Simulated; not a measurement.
# C3H9NOSi: molecular dynamics

Aim: follow the molecule's vibrations and see whether its bonds hold. The start is relaxed first. Runs: 166 steps of 1 fs under a Nosé-Hoover thermostat, set from 400 K to 800 K by a schedule; 40 steps of 2.5 fs at constant energy, with velocities drawn for 400 K; 166 steps of 0.25 fs under a Nosé-Hoover thermostat at 300 K. SMILES of the start: CC=C(O)[SiH2]N.

Program: an electronic-structure code. Level of theory: RKS revPBE-D4/STO-3G. These are calculated values, not measurements.

## (1) Starting point

Bond lengths: C1–C2 1.535 Å, C2–C3 1.373 Å, C3–O4 1.301 Å, C3–Si5 1.891 Å, Si5–N6 1.706 Å, C1–H7 1.054 Å, C1–H8 1.081 Å, C1–H9 1.133 Å, C2–H10 1.111 Å, O4–H11 1.000 Å, Si5–H12 1.477 Å, Si5–H13 1.499 Å, N6–H14 1.009 Å, N6–H15 1.026 Å. Angles (14 of 22 angles, heavy atoms first): C1–C2–C3 129.5°, C2–C3–O4 123.3°, C2–C3–Si5 120.3°, O4–C3–Si5 116.1°, C3–Si5–N6 106.8°, C1–C2–H10 110.8°, C3–C2–H10 119.7°, C2–C1–H7 109.8°, C2–C1–H8 108.9°, C2–C1–H9 106.0°, C3–O4–H11 112.5°, C3–Si5–H12 112.1°, C3–Si5–H13 110.9°, N6–Si5–H12 109.5°.

Structure file:

```xyz
15

C     0.4822   -2.2008    1.2087
C     0.6112   -0.7285    0.7951
C    -0.0881   -0.0231   -0.1534
O    -0.9967   -0.5569   -0.9157
Si    0.3352    1.7869   -0.5032
N    -0.9277    2.4113   -1.4661
H     1.3928   -2.7024    1.0337
H    -0.3213   -2.6539    0.6457
H     0.1989   -2.1926    2.3060
H     1.4033   -0.2215    1.3857
H    -1.2008   -1.5026   -0.6631
H     1.6183    1.9291   -1.2215
H     0.2950    2.5988    0.7561
H    -1.0301    1.7650   -2.2343
H    -1.7940    2.2405   -0.9443
```

## (2) Relaxing the start

input.yaml

```yaml
crystal:
  periodic: [false, false, false]
  atoms:
    - { symbol: C, position_ang: [0.4822, -2.2008, 1.2087] }
    - { symbol: C, position_ang: [0.6112, -0.7285, 0.7951] }
    - { symbol: C, position_ang: [-0.0881, -0.0231, -0.1534] }
    - { symbol: O, position_ang: [-0.9967, -0.5569, -0.9157] }
    - { symbol: Si, position_ang: [0.3352, 1.7869, -0.5032] }
    - { symbol: "N", position_ang: [-0.9277, 2.4113, -1.4661] }
    - { symbol: H, position_ang: [1.3928, -2.7024, 1.0337] }
    - { symbol: H, position_ang: [-0.3213, -2.6539, 0.6457] }
    - { symbol: H, position_ang: [0.1989, -2.1926, 2.306] }
    - { symbol: H, position_ang: [1.4033, -0.2215, 1.3857] }
    - { symbol: H, position_ang: [-1.2008, -1.5026, -0.6631] }
    - { symbol: H, position_ang: [1.6183, 1.9291, -1.2215] }
    - { symbol: H, position_ang: [0.295, 2.5988, 0.7561] }
    - { symbol: H, position_ang: [-1.0301, 1.765, -2.2343] }
    - { symbol: H, position_ang: [-1.794, 2.2405, -0.9443] }
basis:
  gaussian: { orbitals: STO-3G }
hamiltonian:
  xc: revpbe
  dispersion: d4
relax:
  f_tol: 0.02
  max_steps: 40
scf:
  lower_state_search: "off"
```

Started as:

```
$ dft run input.yaml --threads 1 --pin off --max-ram 2048MiB --backend cpu --events-out ev --progress --plain --runs-dir out
```

Standard output, cut to the lines that bear on the results:

```text
Warning: RAYON_NUM_THREADS=1 ignored (pool sized by the plan → 1); use --threads N
[...]
Functional definition: revPBE
[...]
631 factors; integrals over basis functions are off by at most 1.3e-5 eV
[...]
mean field -14489.69247659 eV, -532.4863770485 hartree, gradient 8.9e-6 eV, S^2 0.000000; 0 other end points of the search recorded, 0 dependent functions left out
[...]
reference -14489.69251118 eV, -532.4863783197 hartree; 28, 28 occupied and 15, 15 virtual orbitals, 631 factors
relax step   1: F+E_penalty+E_count = -14490.71023097 eV  Δ(F+E_penalty+E_count) = +0.000e0 eV  max|allowed force component| = 5.114e0 eV/Å  Δτ_max = 0.0000 Å  (14 SCF iters, accepted)
[...]
relax step  10: F+E_penalty+E_count = -14491.70430788 eV  Δ(F+E_penalty+E_count) = -1.084e-3 eV  max|allowed force component| = 1.103e-1 eV/Å  Δτ_max = 0.0449 Å  (19 SCF iters, accepted)
[...]
relax step  13: F+E_penalty+E_count = -14491.71150051 eV  Δ(F+E_penalty+E_count) = -3.452e-3 eV  max|allowed force component| = 9.119e-2 eV/Å  Δτ_max = 0.0625 Å  (19 SCF iters, accepted)
[...]
relax step  14: F+E_penalty+E_count = -14491.71440184 eV  Δ(F+E_penalty+E_count) = -2.901e-3 eV  max|allowed force component| = 1.063e-1 eV/Å  Δτ_max = 0.1078 Å  (18 SCF iters, accepted)
[...]
relax step  15: F+E_penalty+E_count = -14491.71095029 eV  Δ(F+E_penalty+E_count) = +3.452e-3 eV  max|allowed force component| = 3.242e-1 eV/Å  Δτ_max = 0.1971 Å  (18 SCF iters, rejected (line search))
[...]
631 factors; integrals over basis functions are off by at most 1.5e-5 eV
```

## (3) More of the same log: start relaxed

Output, continued:

```text
mean field -14490.68813659 eV, -532.5229668785 hartree, gradient 2.6e-6 eV, S^2 0.000000; 0 other end points of the search recorded, 0 dependent functions left out
the calculation of the forces begins
reference -14490.68817170 eV, -532.5229681688 hartree; 28, 28 occupied and 15, 15 virtual orbitals, 631 factors
relax step  16: F+E_penalty+E_count = -14491.67261192 eV  Δ(F+E_penalty+E_count) = +4.179e-2 eV  max|allowed force component| = 1.055e0 eV/Å  Δτ_max = 0.0985 Å  (18 SCF iters, rejected (line search))
these checks for a lower state are left out or cut short: stability, starts, cluster_reference, orbital_swaps, neighbouring_geometries, increment
631 factors; integrals over basis functions are off by at most 1.4e-5 eV
mean field -14490.73130190 eV, -532.5245531743 hartree, gradient 2.6e-6 eV, S^2 0.000000; 0 other end points of the search recorded, 0 dependent functions left out
the calculation of the forces begins
reference -14490.73133714 eV, -532.5245544693 hartree; 28, 28 occupied and 15, 15 virtual orbitals, 631 factors
relax step  17: F+E_penalty+E_count = -14491.71620434 eV  Δ(F+E_penalty+E_count) = -1.802e-3 eV  max|allowed force component| = 5.189e-2 eV/Å  Δτ_max = 0.0493 Å  (19 SCF iters, accepted)
these checks for a lower state are left out or cut short: stability, starts, cluster_reference, orbital_swaps, neighbouring_geometries, increment
631 factors; integrals over basis functions are off by at most 1.6e-5 eV
mean field evaluation 128: about -14490.8104 eV, gradient 3.5e0 eV
mean field -14490.73606468 eV, -532.5247282032 hartree, gradient 2.5e-6 eV, S^2 0.000000; 0 other end points of the search recorded, 0 dependent functions left out
the calculation of the forces begins
reference -14490.73609978 eV, -532.5247294930 hartree; 28, 28 occupied and 15, 15 virtual orbitals, 631 factors
relax step  18: F+E_penalty+E_count = -14491.71876168 eV  Δ(F+E_penalty+E_count) = -2.557e-3 eV  max|allowed force component| = 5.645e-2 eV/Å  Δτ_max = 0.0977 Å  (18 SCF iters, accepted)
these checks for a lower state are left out or cut short: stability, starts, cluster_reference, orbital_swaps, neighbouring_geometries, increment
631 factors; integrals over basis functions are off by at most 1.7e-5 eV
mean field -14490.73897143 eV, -532.5248350244 hartree, gradient 2.4e-6 eV, S^2 0.000000; 0 other end points of the search recorded, 0 dependent functions left out
the calculation of the forces begins
reference -14490.73900636 eV, -532.5248363082 hartree; 28, 28 occupied and 15, 15 virtual orbitals, 631 factors
relax step  19: F+E_penalty+E_count = -14491.71892547 eV  Δ(F+E_penalty+E_count) = -1.638e-4 eV  max|allowed force component| = 1.521e-1 eV/Å  Δτ_max = 0.1118 Å  (18 SCF iters, accepted)
these checks for a lower state are left out or cut short: stability, starts, cluster_reference, orbital_swaps, neighbouring_geometries, increment
631 factors; integrals over basis functions are off by at most 1.7e-5 eV
mean field -14490.73908274 eV, -532.5248391151 hartree, gradient 2.9e-6 eV, S^2 0.000000; 0 other end points of the search recorded, 0 dependent functions left out
the calculation of the forces begins
reference -14490.73911766 eV, -532.5248403984 hartree; 28, 28 occupied and 15, 15 virtual orbitals, 631 factors
relax step  20: F+E_penalty+E_count = -14491.72083338 eV  Δ(F+E_penalty+E_count) = -1.908e-3 eV  max|allowed force component| = 9.158e-2 eV/Å  Δτ_max = 0.0165 Å  (20 SCF iters, accepted)
these checks for a lower state are left out or cut short: stability, starts, cluster_reference, orbital_swaps, neighbouring_geometries, increment
631 factors; integrals over basis functions are off by at most 1.7e-5 eV
mean field -14490.73968788 eV, -532.5248613535 hartree, gradient 3.0e-6 eV, S^2 0.000000; 0 other end points of the search recorded, 0 dependent functions left out
the calculation of the forces begins
reference -14490.73972276 eV, -532.5248626352 hartree; 28, 28 occupied and 15, 15 virtual orbitals, 631 factors
relax step  21: F+E_penalty+E_count = -14491.72182948 eV  Δ(F+E_penalty+E_count) = -9.961e-4 eV  max|allowed force component| = 4.740e-2 eV/Å  Δτ_max = 0.0219 Å  (19 SCF iters, accepted)
these checks for a lower state are left out or cut short: stability, starts, cluster_reference, orbital_swaps, neighbouring_geometries, increment
631 factors; integrals over basis functions are off by at most 1.8e-5 eV
mean field evaluation 160: about -14490.7413 eV, gradient 5.0e-4 eV
mean field -14490.74129657 eV, -532.5249204718 hartree, gradient 2.5e-6 eV, S^2 0.000000; 0 other end points of the search recorded, 0 dependent functions left out
the calculation of the forces begins
reference -14490.74133140 eV, -532.5249217517 hartree; 28, 28 occupied and 15, 15 virtual orbitals, 631 factors
relax step  22: F+E_penalty+E_count = -14491.72283862 eV  Δ(F+E_penalty+E_count) = -1.009e-3 eV  max|allowed force component| = 4.286e-2 eV/Å  Δτ_max = 0.0611 Å  (18 SCF iters, accepted)
these checks for a lower state are left out or cut short: stability, starts, cluster_reference, orbital_swaps, neighbouring_geometries, increment
631 factors; integrals over basis functions are off by at most 1.7e-5 eV
mean field -14490.74282954 eV, -532.5249768073 hartree, gradient 3.1e-6 eV, S^2 0.000000; 0 other end points of the search recorded, 0 dependent functions left out
the calculation of the forces begins
reference -14490.74286432 eV, -532.5249780856 hartree; 28, 28 occupied and 15, 15 virtual orbitals, 631 factors
relax step  23: F+E_penalty+E_count = -14491.72265926 eV  Δ(F+E_penalty+E_count) = +1.794e-4 eV  max|allowed force component| = 1.311e-1 eV/Å  Δτ_max = 0.1110 Å  (18 SCF iters, rejected (line search))
these checks for a lower state are left out or cut short: stability, starts, cluster_reference, orbital_swaps, neighbouring_geometries, increment
631 factors; integrals over basis functions are off by at most 1.8e-5 eV
mean field -14490.74266064 eV, -532.5249706005 hartree, gradient 2.5e-6 eV, S^2 0.000000; 0 other end points of the search recorded, 0 dependent functions left out
the calculation of the forces begins
reference -14490.74269545 eV, -532.5249718795 hartree; 28, 28 occupied and 15, 15 virtual orbitals, 631 factors
relax step  24: F+E_penalty+E_count = -14491.72367440 eV  Δ(F+E_penalty+E_count) = -8.358e-4 eV  max|allowed force component| = 4.346e-2 eV/Å  Δτ_max = 0.0548 Å  (18 SCF iters, accepted)
these checks for a lower state are left out or cut short: stability, starts, cluster_reference, orbital_swaps, neighbouring_geometries, increment
631 factors; integrals over basis functions are off by at most 1.7e-5 eV
mean field -14490.74361570 eV, -532.5250056980 hartree, gradient 3.0e-6 eV, S^2 0.000000; 0 other end points of the search recorded, 0 dependent functions left out
the calculation of the forces begins
reference -14490.74365049 eV, -532.5250069768 hartree; 28, 28 occupied and 15, 15 virtual orbitals, 631 factors
relax step  25: F+E_penalty+E_count = -14491.72396136 eV  Δ(F+E_penalty+E_count) = -2.870e-4 eV  max|allowed force component| = 5.238e-2 eV/Å  Δτ_max = 0.0595 Å  (18 SCF iters, accepted)
these checks for a lower state are left out or cut short: stability, starts, cluster_reference, orbital_swaps, neighbouring_geometries, increment
631 factors; integrals over basis functions are off by at most 1.7e-5 eV
mean field -14490.74381179 eV, -532.5250129045 hartree, gradient 4.1e-6 eV, S^2 0.000000; 0 other end points of the search recorded, 0 dependent functions left out
the calculation of the forces begins
reference -14490.74384658 eV, -532.5250141830 hartree; 28, 28 occupied and 15, 15 virtual orbitals, 631 factors
relax step  26: F+E_penalty+E_count = -14491.72421091 eV  Δ(F+E_penalty+E_count) = -2.496e-4 eV  max|allowed force component| = 4.606e-2 eV/Å  Δτ_max = 0.0060 Å  (13 SCF iters, accepted)
these checks for a lower state are left out or cut short: stability, starts, cluster_reference, orbital_swaps, neighbouring_geometries, increment
631 factors; integrals over basis functions are off by at most 1.7e-5 eV
mean field evaluation 192: about -14490.7437 eV, gradient 2.1e-1 eV
mean field -14490.74387447 eV, -532.5250152079 hartree, gradient 2.9e-6 eV, S^2 0.000000; 0 other end points of the search recorded, 0 dependent functions left out
the calculation of the forces begins
reference -14490.74390928 eV, -532.5250164871 hartree; 28, 28 occupied and 15, 15 virtual orbitals, 631 factors
relax step  27: F+E_penalty+E_count = -14491.72438939 eV  Δ(F+E_penalty+E_count) = -1.785e-4 eV  max|allowed force component| = 2.374e-2 eV/Å  Δτ_max = 0.0131 Å  (20 SCF iters, accepted)
these checks for a lower state are left out or cut short: stability, starts, cluster_reference, orbital_swaps, neighbouring_geometries, increment
631 factors; integrals over basis functions are off by at most 1.7e-5 eV
mean field -14490.74413772 eV, -532.5250248822 hartree, gradient 2.9e-6 eV, S^2 0.000000; 0 other end points of the search recorded, 0 dependent functions left out
the calculation of the forces begins
reference -14490.74417259 eV, -532.5250261634 hartree; 28, 28 occupied and 15, 15 virtual orbitals, 631 factors
relax step  28: F+E_penalty+E_count = -14491.72449147 eV  Δ(F+E_penalty+E_count) = -1.021e-4 eV  max|allowed force component| = 1.558e-2 eV/Å  Δτ_max = 0.0291 Å  (19 SCF iters, accepted)
Total energy: -14491.72452633 eV, -532.5610534989 hartree
Atom 0 at     0.287576    -2.106520     1.335321 Å, force    -0.002839     0.002395     0.000686 eV/Å
Atom 1 at     0.466163    -0.646718     0.905813 Å, force     0.005673     0.003457     0.010401 eV/Å
Atom 2 at     0.182005    -0.119391    -0.322726 Å, force    -0.015583     0.001918    -0.000462 eV/Å
Atom 3 at    -0.361879    -0.850022    -1.420936 Å, force     0.006601    -0.004398     0.000784 eV/Å
Atom 4 at     0.419645     1.711411    -0.740839 Å, force     0.000799    -0.000509     0.001806 eV/Å
Atom 5 at    -1.114211     2.608092    -1.086030 Å, force    -0.000599    -0.002322    -0.004036 eV/Å
Atom 6 at     1.259143    -2.562096     1.627652 Å, force    -0.004526     0.001438    -0.000861 eV/Å
Atom 7 at    -0.143173    -2.737515     0.528427 Å, force     0.002672     0.000786     0.002867 eV/Å
Atom 8 at    -0.389326    -2.186453     2.213938 Å, force     0.001306    -0.002440    -0.001958 eV/Å
Atom 9 at     0.875976     0.025534     1.679565 Å, force     0.003911    -0.005140    -0.006676 eV/Å
Atom 10 at    -0.449403    -1.814419    -1.041978 Å, force     0.000206     0.001034    -0.004780 eV/Å
Atom 11 at     1.254292     1.829422    -1.931124 Å, force     0.000167     0.001487    -0.001124 eV/Å
Atom 12 at     1.055304     2.340806     0.409068 Å, force     0.000097     0.000603    -0.001250 eV/Å
Atom 13 at    -1.599234     2.056740    -1.864493 Å, force     0.002673     0.002258     0.003385 eV/Å
Atom 14 at    -1.764677     2.400431    -0.262258 Å, force    -0.000559    -0.000567     0.001218 eV/Å
Dipole moment:    -0.113439    -0.412944     0.125352 e Å
Checks for a lower state left out: stability, starts, cluster_reference, orbital_swaps, neighbouring_geometries, increment
```

Wall time 83 s (1 thread of Arm Neoverse V1, shared host); peak memory 0.14 GiB.

The steps of the relaxation:

```
step  energy from step 1 (eV)  largest force component (eV/Å)
   1                   0.0000                          5.1143
   2                  -0.8772                          1.6564
   3                  -0.9742                          0.3566
   4                  -0.9853                          0.1956
   5                  -0.9905                          0.0856
   6                  -0.9912                          0.0425
   7                  -0.9915                          0.0163
   8                  -0.9920                          0.0389
   9                  -0.9930                          0.1110
  10                  -0.9941                          0.1103
  11                  -0.9954                          0.1589
  12                  -0.9978                          0.2372
  13                  -1.0013                          0.0912
  14                  -1.0042                          0.1063
 15x                  -1.0007                          0.3242
 16x                  -0.9624                          1.0554
  17                  -1.0060                          0.0519
  18                  -1.0085                          0.0565
  19                  -1.0087                          0.1521
  20                  -1.0106                          0.0916
  21                  -1.0116                          0.0474
  22                  -1.0126                          0.0429
 23x                  -1.0124                          0.1311
  24                  -1.0134                          0.0435
  25                  -1.0137                          0.0524
  26                  -1.0140                          0.0461
  27                  -1.0142                          0.0237
  28                  -1.0143                          0.0156
```

Step 1 is the start. 3 steps were tried and not accepted (marked x).

After: Bond lengths: C1–C2 1.532 Å, C2–C3 1.367 Å, C3–O4 1.427 Å, C3–Si5 1.893 Å, Si5–N6 1.810 Å, C1–H7 1.112 Å, C1–H8 1.111 Å, C1–H9 1.112 Å, C2–H10 1.104 Å, O4–H11 1.040 Å, Si5–H12 1.459 Å, Si5–H13 1.457 Å, N6–H14 1.070 Å, N6–H15 1.070 Å. Angles (14 of 22 angles, heavy atoms first): C1–C2–C3 126.5°, C2–C3–O4 125.0°, C2–C3–Si5 123.1°, O4–C3–Si5 111.9°, C3–Si5–N6 114.5°, C1–C2–H10 115.3°, C3–C2–H10 118.2°, C2–C1–H7 111.2°, C2–C1–H8 112.5°, C2–C1–H9 111.2°, C3–O4–H11 103.1°, C3–Si5–H12 109.3°, C3–Si5–H13 107.4°, N6–Si5–H12 106.8°.

## (4) Run 1

166 steps of 1 fs under a Nosé-Hoover thermostat, set from 400 K to 800 K by a schedule, from the relaxed start.

input.yaml

```yaml
crystal:
  periodic: [false, false, false]
  atoms:
    - { symbol: C, position_ang: [0.287576, -2.10652, 1.335321] }
    - { symbol: C, position_ang: [0.466163, -0.646718, 0.905813] }
    - { symbol: C, position_ang: [0.182005, -0.119391, -0.322726] }
    - { symbol: O, position_ang: [-0.361879, -0.850022, -1.420936] }
    - { symbol: Si, position_ang: [0.419645, 1.711411, -0.740839] }
    - { symbol: "N", position_ang: [-1.114211, 2.608092, -1.08603] }
    - { symbol: H, position_ang: [1.259143, -2.562096, 1.627652] }
    - { symbol: H, position_ang: [-0.143173, -2.737515, 0.528427] }
    - { symbol: H, position_ang: [-0.389326, -2.186453, 2.213938] }
    - { symbol: H, position_ang: [0.875976, 0.025534, 1.679565] }
    - { symbol: H, position_ang: [-0.449403, -1.814419, -1.041978] }
    - { symbol: H, position_ang: [1.254292, 1.829422, -1.931124] }
    - { symbol: H, position_ang: [1.055304, 2.340806, 0.409068] }
    - { symbol: H, position_ang: [-1.599234, 2.05674, -1.864493] }
    - { symbol: H, position_ang: [-1.764677, 2.400431, -0.262258] }
basis:
  gaussian: { orbitals: STO-3G }
hamiltonian:
  xc: revpbe
  dispersion: d4
md:
  timestep: 1.0
  n_steps: 166
  ensemble: nvt_nose_hoover
  temperature: 400.0
  initial_velocities: maxwell_boltzmann
  seed: 59594
  temperature_schedule:
    - { n_steps: 41, end_temperature: 400.0 }
    - { n_steps: 125, end_temperature: 800.0 }
scf:
  lower_state_search: "off"
```

Started as:

```
$ dft run input.yaml --threads 1 --pin off --max-ram 2048MiB --backend cpu --events-out ev --progress --plain --runs-dir out
```

Standard output, cut to the lines that bear on the results:

```text
Warning: RAYON_NUM_THREADS=1 ignored (pool sized by the plan → 1); use --threads N
[...]
[... 1 set-up line as earlier in the session ...]
[...]
628 factors; integrals over basis functions are off by at most 1.2e-5 eV
[...]
mean field -14490.74414208 eV, -532.5250250422 hartree, gradient 9.9e-6 eV, S^2 0.000000; 0 other end points of the search recorded, 0 dependent functions left out
[...]
reference -14490.74417682 eV, -532.5250263188 hartree; 28, 28 occupied and 15, 15 virtual orbitals, 628 factors
[...]
md step    79: t =    79.00 fs  T =   297.6 K (target 520.0 K)  F+E_penalty+E_count = -14491.43784917 eV  E_kin = 0.500102 eV  conserved = -14491.05030492 eV  (21 SCF iters, 5 dispersion substeps)
md step    80: t =    80.00 fs  T =   234.8 K (target 523.2 K)  F+E_penalty+E_count = -14491.31841073 eV  E_kin = 0.394624 eV  conserved = -14491.03974282 eV  (21 SCF iters, 5 dispersion substeps)
```

## (5) The log goes on: dynamics from the start

The log, continued, cut to the lines that bear on the results:

```text
md step    81: t =    81.00 fs  T =   190.1 K (target 526.4 K)  F+E_penalty+E_count = -14491.22860268 eV  E_kin = 0.319440 eV  conserved = -14491.02784550 eV  (20 SCF iters, 5 dispersion substeps)
[...]
md step   102: t =   102.00 fs  T =   244.5 K (target 593.6 K)  F+E_penalty+E_count = -14491.27858522 eV  E_kin = 0.410788 eV  conserved = -14491.04764467 eV  (21 SCF iters, 5 dispersion substeps)
[...]
Atom 12 at     1.273790     2.397375     0.131235 Å, force     0.208893    -0.075061     0.073808 eV/Å
Atom 13 at    -1.954266     1.766994    -1.068863 Å, force     1.381295     1.464367     0.489547 eV/Å
Atom 14 at    -1.325054     2.458236     0.335899 Å, force    -0.460366     0.334558    -0.781100 eV/Å
Dipole moment:    -0.074249    -0.385256     0.238579 e Å
Checks for a lower state left out: stability, starts, cluster_reference, orbital_swaps, neighbouring_geometries, increment
```

It took 6.8 min on 1 thread of Arm Neoverse V1, shared host; peak memory 0.09 GiB.

(Part 1 of 3 ends here.)
